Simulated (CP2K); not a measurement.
# PBE0/TZV2P-MOLOPT-PBE0-GTH (core potential) run of CH7NSn (SMILES C[NH][SnH3])

What is the energy change on altering one bond length of CH7NSn at PBE0/TZV2P-MOLOPT-PBE0-GTH (core potential)? 

Program for the calculation: CP2K 2026.2.

2 further runs of the same task are left out: 2 set aside as unsound or not needed.

**1. The system as given**

CH7NSn: 10 atoms, total charge 0, spin state singlet. SMILES: `C[NH][SnH3]`. The shape is that of a PBE0-D4/def2-TZVP optimisation.

Bond lengths: C1–N2 1.451 Å, N2–Sn3 2.028 Å, C1–H4 1.095 Å, C1–H5 1.094 Å, C1–H6 1.101 Å, N2–H7 1.011 Å, Sn3–H8 1.705 Å, Sn3–H9 1.706 Å, Sn3–H10 1.718 Å. Some angles: C1–N2–Sn3 118.3°, C1–N2–H7 111.0°, Sn3–N2–H7 112.3°, N2–C1–H4 110.3°, N2–C1–H5 109.7°, N2–C1–H6 115.2°, N2–Sn3–H8 106.4°, N2–Sn3–H9 105.8°, N2–Sn3–H10 112.2°, H4–C1–H5 106.6°.

**2. The energy at PBE0/TZV2P-MOLOPT-PBE0-GTH (core potential)**

molecule.inp reads:

```
&GLOBAL
   PROJECT_NAME molecule
   RUN_TYPE ENERGY
   PRINT_LEVEL MEDIUM
&END GLOBAL
&FORCE_EVAL
   METHOD QUICKSTEP
   &DFT
      BASIS_SET_FILE_NAME BASIS_MOLOPT_UZH
      BASIS_SET_FILE_NAME BASIS_ADMM_UZH
      POTENTIAL_FILE_NAME POTENTIAL_UZH
      &QS
         METHOD GPW
         EPS_DEFAULT 1.0E-10
      &END QS
      &MGRID
         CUTOFF 400
         REL_CUTOFF 50
         NGRIDS 4
      &END MGRID
      &POISSON
         PERIODIC NONE
         POISSON_SOLVER MULTIPOLE
      &END POISSON
      &SCF
         SCF_GUESS ATOMIC
         EPS_SCF 1.0E-06
         MAX_SCF 80
         ADDED_MOS 10
         &DIAGONALIZATION
            ALGORITHM STANDARD
         &END DIAGONALIZATION
         &MIXING
            METHOD DIRECT_P_MIXING
            ALPHA 0.4
         &END MIXING
      &END SCF
      &XC
         &XC_FUNCTIONAL
            &PBE
               SCALE_X 0.75
               SCALE_C 1.0
            &END PBE
         &END XC_FUNCTIONAL
         &HF
            FRACTION 0.25
            &SCREENING
               EPS_SCHWARZ 1.0E-09
            &END SCREENING
            &MEMORY
               MAX_MEMORY 1050
            &END MEMORY
         &END HF
      &END XC
      &AUXILIARY_DENSITY_MATRIX_METHOD
         ADMM_TYPE ADMMS
         EXCH_CORRECTION_FUNC PBEX
      &END AUXILIARY_DENSITY_MATRIX_METHOD
      &PRINT
         &MOMENTS
            PERIODIC F
            REFERENCE COM
            MAX_MOMENT 1
         &END MOMENTS
         &MO ON
            ENERGIES T
            OCCUPATION_NUMBERS T
            NDIGITS 6
            &EACH
               QS_SCF 0
            &END EACH
            ADD_LAST NUMERIC
         &END MO
         &HIRSHFELD OFF
         &END HIRSHFELD
      &END PRINT
   &END DFT
   &SUBSYS
      &CELL
         ABC 10.9 10.7 11.1
         PERIODIC NONE
      &END CELL
      &COORD
         C     -0.898400     0.758000    -0.879200
         N     -0.343000    -0.532900    -0.516500
         Sn     0.897300    -0.629400     1.085100
         H     -1.664200     0.637600    -1.652700
         H     -1.396800     1.201100    -0.011700
         H     -0.168200     1.494600    -1.247500
         H      0.037300    -1.004000    -1.326200
         H      1.451700    -2.239000     1.169900
         H     -0.052600    -0.195500     2.433700
         H      2.220200     0.458400     0.948000
      &END COORD
      &TOPOLOGY
         &CENTER_COORDINATES
         &END CENTER_COORDINATES
      &END TOPOLOGY
      &KIND C
         BASIS_SET ORB TZV2P-MOLOPT-PBE0-GTH-q4
         BASIS_SET AUX_FIT admm-tzp-q4
         POTENTIAL GTH-PBE0-q4
      &END KIND
      &KIND N
         BASIS_SET ORB TZV2P-MOLOPT-PBE0-GTH-q5
         BASIS_SET AUX_FIT admm-tzp-q5
         POTENTIAL GTH-PBE0-q5
      &END KIND
      &KIND Sn
         BASIS_SET ORB TZV2P-MOLOPT-PBE0-GTH-q4
         BASIS_SET AUX_FIT admm-tzp-q4
         POTENTIAL GTH-PBE0-q4
      &END KIND
      &KIND H
         BASIS_SET ORB TZV2P-MOLOPT-PBE0-GTH-q1
         BASIS_SET AUX_FIT admm-tzp-q1
         POTENTIAL GTH-PBE0-q1
      &END KIND
   &END SUBSYS
&END FORCE_EVAL
```

On the command line:

```bash
OMP_NUM_THREADS=1 cp2k.psmp molecule.inp > molecule.out
```

Standard output:

```text
CP2K| version string:                                       CP2K version 2026.2
[...]
 GLOBAL| Method name                                                        CP2K
[...]
 GLOBAL| Run type                                                         ENERGY
[...]
 DFT| Spin restricted Kohn-Sham (RKS) calculation                            RKS
 DFT| Multiplicity                                                             1
[...]
 DFT| Charge                                                                   0
[...]
 FUNCTIONAL| PBE:
 QS| Method:                                                                 GPW
[...]
 QS| Density cutoff [a.u.]:                                                200.0
[...]
 QS| Relative density cutoff [a.u.]:                                        25.0
[...]
                             - Atoms:                                         10
[...]
                             - Spherical basis functions:                    185
[...]
 Number of electrons:                                                         20
[...]
     1 P_Mix/Diag. 0.40E+00    9.0     2.18480848       -20.7570512841 -2.08E+01
[...]
    15 DIIS/Diag.  0.98E-06    7.0     0.00000076       -23.2102934447 -1.17E-11
  *** SCF run converged in    15 steps ***
[...]
  Overlap energy of the core charge distribution:               0.00000239762686
  Self energy of the core charge distribution:                -55.43707933462694
  Core Hamiltonian energy:                                     16.48121026556093
  Hartree energy:                                              23.53096826658108
  Exchange-correlation energy:                                 -5.99979375928067
  Hartree-Fock Exchange energy:                                -1.78560128056432
  Total energy:                                               -23.21029344470307
[...]
                     Mulliken Population Analysis
 #  Atom  Element  Kind  Atomic population                           Net charge
       1     C        1          4.060945                             -0.060945
       2     N        2          5.477940                             -0.477940
       3     Sn       3          3.478092                              0.521908
       4     H        4          0.944752                              0.055248
       5     H        4          0.950301                              0.049699
       6     H        4          0.965326                              0.034674
       7     H        4          0.913032                              0.086968
       8     H        4          1.067999                             -0.067999
       9     H        4          1.069323                             -0.069323
      10     H        4          1.072289                             -0.072289
 # Total charge                             20.000000                  0.000000
[...]
  Dipole moment [Debye]
    X=  0.5652892E+00 Y=  0.3182544E+00 Z= -0.4799348E+00  Total=      0.8069543
 ENERGY| Total FORCE_EVAL ( QS ) energy [hartree]            -23.210293444703069
[...]
```

It took 1.9 min on 1 thread of Intel Xeon at 2.70GHz, shared host; peak memory 1.2 GiB.

**3. The distorted shape at the same level**

molecule.xyz reads:

```xyz
10

C     -2.485870    -0.547352    -0.714681
N     -1.930470    -1.838252    -0.351981
Sn    -0.690170    -1.934752     1.249619
H     -3.251670    -0.667752    -1.488181
H     -2.984270    -0.104252     0.152819
H     -1.755670     0.189248    -1.082981
H     -1.550170    -2.309352    -1.161681
H     -0.135770    -3.544352     1.334419
H     -1.640070    -1.500852     2.598219
H      2.220200     0.458400     0.948000
```

run.inp reads:

```
&GLOBAL
  PROJECT run
  RUN_TYPE ENERGY
  PRINT_LEVEL MEDIUM
&END GLOBAL

&FORCE_EVAL
  METHOD QUICKSTEP
  &DFT
    BASIS_SET_FILE_NAME BASIS_MOLOPT_UZH
    BASIS_SET_FILE_NAME BASIS_ADMM_UZH
    POTENTIAL_FILE_NAME POTENTIAL_UZH
    &QS
      METHOD GPW
      EPS_DEFAULT 1.0E-10
    &END QS
    &MGRID
      CUTOFF 400
      REL_CUTOFF 50
      NGRIDS 4
    &END MGRID
    &POISSON
      PERIODIC NONE
      POISSON_SOLVER MULTIPOLE
    &END POISSON
    &SCF
      SCF_GUESS ATOMIC
      EPS_SCF 1.0E-06
      MAX_SCF 100
      ADDED_MOS 3
      &DIAGONALIZATION
        ALGORITHM STANDARD
      &END DIAGONALIZATION
      &MIXING
        METHOD DIRECT_P_MIXING
        ALPHA 0.4
      &END MIXING
    &END SCF
    &XC
      &XC_FUNCTIONAL
        &PBE
          SCALE_X 0.75
          SCALE_C 1.0
        &END PBE
      &END XC_FUNCTIONAL
      &HF
        FRACTION 0.25
        &SCREENING
          EPS_SCHWARZ 1.0E-09
        &END SCREENING
        &MEMORY
          MAX_MEMORY 1050
        &END MEMORY
      &END HF
    &END XC
    &AUXILIARY_DENSITY_MATRIX_METHOD
      ADMM_TYPE ADMMS
      EXCH_CORRECTION_FUNC PBEX
    &END AUXILIARY_DENSITY_MATRIX_METHOD
    &PRINT
      &MOMENTS
        PERIODIC F
        REFERENCE COM
        MAX_MOMENT 1
      &END MOMENTS
      &MO ON
        ENERGIES T
        OCCUPATION_NUMBERS T
        NDIGITS 6
        &EACH
          QS_SCF 0
        &END EACH
        ADD_LAST NUMERIC
      &END MO
      &HIRSHFELD OFF
      &END HIRSHFELD
    &END PRINT
  &END DFT
  &SUBSYS
    &CELL
      ABC 12.5 11 11.1
      PERIODIC NONE
    &END CELL
    &TOPOLOGY
      COORD_FILE_NAME molecule.xyz
      COORD_FILE_FORMAT XYZ
      &CENTER_COORDINATES
      &END CENTER_COORDINATES
    &END TOPOLOGY
    &KIND C
      BASIS_SET ORB TZV2P-MOLOPT-PBE0-GTH-q4
      BASIS_SET AUX_FIT admm-tzp-q4
      POTENTIAL GTH-PBE0-q4
    &END KIND
    &KIND N
      BASIS_SET ORB TZV2P-MOLOPT-PBE0-GTH-q5
      BASIS_SET AUX_FIT admm-tzp-q5
      POTENTIAL GTH-PBE0-q5
    &END KIND
    &KIND Sn
      BASIS_SET ORB TZV2P-MOLOPT-PBE0-GTH-q4
      BASIS_SET AUX_FIT admm-tzp-q4
      POTENTIAL GTH-PBE0-q4
    &END KIND
    &KIND H
      BASIS_SET ORB TZV2P-MOLOPT-PBE0-GTH-q1
      BASIS_SET AUX_FIT admm-tzp-q1
      POTENTIAL GTH-PBE0-q1
    &END KIND
  &END SUBSYS
&END FORCE_EVAL
```

On the command line:

```bash
OMP_NUM_THREADS=1 cp2k.psmp run.inp > run.out
```

Standard output, cut to the lines that bear on the results:

```text
CP2K| version string:                                       CP2K version 2026.2
[...]
 GLOBAL| Method name                                                        CP2K
[...]
 GLOBAL| Run type                                                         ENERGY
[...]
 DFT| Spin restricted Kohn-Sham (RKS) calculation                            RKS
 DFT| Multiplicity                                                             1
[...]
 DFT| Charge                                                                   0
[...]
 FUNCTIONAL| PBE:
 QS| Method:                                                                 GPW
[...]
 QS| Density cutoff [a.u.]:                                                200.0
[...]
 QS| Relative density cutoff [a.u.]:                                        25.0
[...]
                             - Atoms:                                         10
[...]
                             - Spherical basis functions:                    185
[...]
 Number of electrons:                                                         20
[...]
     1 P_Mix/Diag. 0.40E+00   11.8     1.74996170       -20.9145977303 -2.09E+01
[...]
    21 DIIS/Diag.  0.87E-07    9.0     0.00000009       -23.0638812061 -1.78E-13
  *** SCF run converged in    21 steps ***
[...]
  Overlap energy of the core charge distribution:               0.00000200767973
  Self energy of the core charge distribution:                -55.43707933462694
  Core Hamiltonian energy:                                     16.29272915470548
  Hartree energy:                                              23.70620061744614
  Exchange-correlation energy:                                 -5.89081150062182
  Hartree-Fock Exchange energy:                                -1.73492215063899
  Total energy:                                               -23.06388120605639
[...]
                     Mulliken Population Analysis
 #  Atom  Element  Kind  Atomic population                           Net charge
       1     C        1          4.055022                             -0.055022
       2     N        2          5.420068                             -0.420068
       3     Sn       3          3.553240                              0.446760
[...]
  Dipole moment [Debye]
    X= -0.2785549E+01 Y= -0.1637205E+01 Z= -0.9258317E+00  Total=      3.3610841
 ENERGY| Total FORCE_EVAL ( QS ) energy [hartree]            -23.063881206056390
[...]
```

Run time: 2.9 min. Hardware: 1 thread of Intel Xeon at 2.70GHz, shared host; peak memory 1.4 GiB.

**4. What came out**

At PBE0/TZV2P-MOLOPT-PBE0-GTH (core potential):

| quantity | value |
| --- | --- |
| first shape: total energy | -23.21029 Eh |
| first shape: dipole moment | 0.81 D |
| first shape: HOMO energy | -6.42 eV |
| first shape: LUMO energy | 0.15 eV |
| first shape: HOMO–LUMO gap | 6.57 eV |
| distorted shape: total energy | -23.06388 Eh |
| distorted shape: dipole moment | 3.36 D |
| distorted shape: HOMO energy | -5.62 eV |
| distorted shape: LUMO energy | -3.58 eV |
| distorted shape: HOMO–LUMO gap | 2.04 eV |
| energy change with the Sn3–H10 bond stretched from 1.718 to 3.780 Å | 3.984 eV |

What this shows: One bond (distorted shape) is far stretched, which a spin-restricted single reference describes badly; a broken-symmetry solution may lie lower. With the Sn3–H10 bond stretched from 1.718 to 3.780 Å the energy rises by 3.98 eV (384 kJ/mol). A restricted reference can't describe the breaking bond well at this length.
